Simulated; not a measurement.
# NaH2: from a guess to a relaxed structure

The task: take a trial cell of NaH2 to zero force and stress.

Computed with an electronic-structure code (DFT PBE, scalar-relativistic, plane waves, PAW, unless a step's input says otherwise).

## 1. Starting point

The structure is cubic, space group Fd-3m (No. 227). Conventional cell: a = 6.532 Å, b = 6.532 Å, c = 6.532 Å, α = 90.00°, β = 90.00°, γ = 90.00°. Na (site symmetry -43m) has 12 H at 2.71 Å and 4 Na at 2.83 Å as nearest neighbours. H (site symmetry -3m) is surrounded by 6 H at 2.31 Å and 6 Na at 2.71 Å.

Structure file:

```
CELL_PARAMETERS angstrom
0.00000 3.26624 3.26624
3.26624 0.00000 3.26624
3.26624 3.26624 0.00000
ATOMIC_POSITIONS crystal
Na 0.00000 0.00000 0.00000
Na 0.25000 0.25000 0.25000
H 0.62500 0.62500 0.62500
H 0.12500 0.62500 0.62500
H 0.62500 0.62500 0.12500
H 0.62500 0.12500 0.62500
```

The cell is invented: species swapped into a database cell of PrNi2 (Fd-3m, No. 227), with Na on the Pr sites and H on the Ni sites. The dimensions are guesses.

## 2. Probe: one point on a coarse mesh

input.yaml

```yaml
crystal:
  lattice:
    - [0.0, 3.26623691, 3.26623691]
    - [3.26623691, 0.0, 3.26623691]
    - [3.26623691, 3.26623691, 0.0]
  atoms:
    - { symbol: Na, position: [0.0, 0.0, 0.0] }
    - { symbol: Na, position: [0.25, 0.25, 0.25] }
    - { symbol: H, position: [0.625, 0.625, 0.625] }
    - { symbol: H, position: [0.125, 0.625, 0.625] }
    - { symbol: H, position: [0.625, 0.625, 0.125] }
    - { symbol: H, position: [0.625, 0.125, 0.625] }
basis:
  ecutwfc: 420
kpoints:
  mp_grid: { grid: [4, 4, 4] }
hamiltonian:
  xc: pbe
scf:
  occupations: { method: gaussian, width: 0.1 }
  lower_state_search: "off"
output:
  forces: true
  stress: true
  eigenvalues: true
```

Command:

```bash
> dft run input.yaml --threads 1 --pin off --max-ram 2048MiB --backend cpu --events-out ev --progress --plain --runs-dir out
```

Standard output (excerpt; [...] marks lines left out):

```text
[...]
SCF converged after 7 iterations
Free energy (F): -3031.471883 eV
[...]
E sigma→0 (E₀):  -3031.460616 eV
Entropy (-TS):   -0.022535 eV (-3.756 meV/atom)
Fermi energy:    1.428919 eV
[...]
--- Forces (eV/Å), atoms counted from 1 ---
  atom   1  Na    -0.00000000     0.00000000     0.00000000
  atom   2  Na     0.00000000    -0.00000000     0.00000000
  atom   3  H      0.00000000    -0.00000000    -0.00000000
  atom   4  H      0.00000000    -0.00000000    -0.00000000
  atom   5  H      0.00000000    -0.00000000     0.00000000
  atom   6  H      0.00000000    -0.00000000    -0.00000000
[...]
--- Stress (GPa, compression-positive) ---
       -3.168977      -0.000000       0.000000
        0.000000      -3.168977       0.000000
        0.000000       0.000000      -3.168977
  P = ⅓ Tr σ = -3.1690 GPa (-31.690 kbar)
--- Band table (eV; the first three rows and the last of 8) ---
  k-point 0: bands = ["-50.7068", "-50.6635", "-22.6634", "-22.6634", "-22.6634", "-22.5475", "-22.5475", "-22.5475", "-4.6330", "2.0396", "2.0396", "2.0396", "7.4700", "7.8681", "7.8681", "7.8681"]
[...]
```

Run time: 0.76 s. Hardware: 1 thread of Arm Neoverse V1, shared host; peak memory 0.27 GiB.

The probe gives pressure -3.2 GPa, largest force 0.00 eV/Å, gap on this mesh none (metal). The coarse relaxation is skipped.

(Continued in part 2 of 3.)
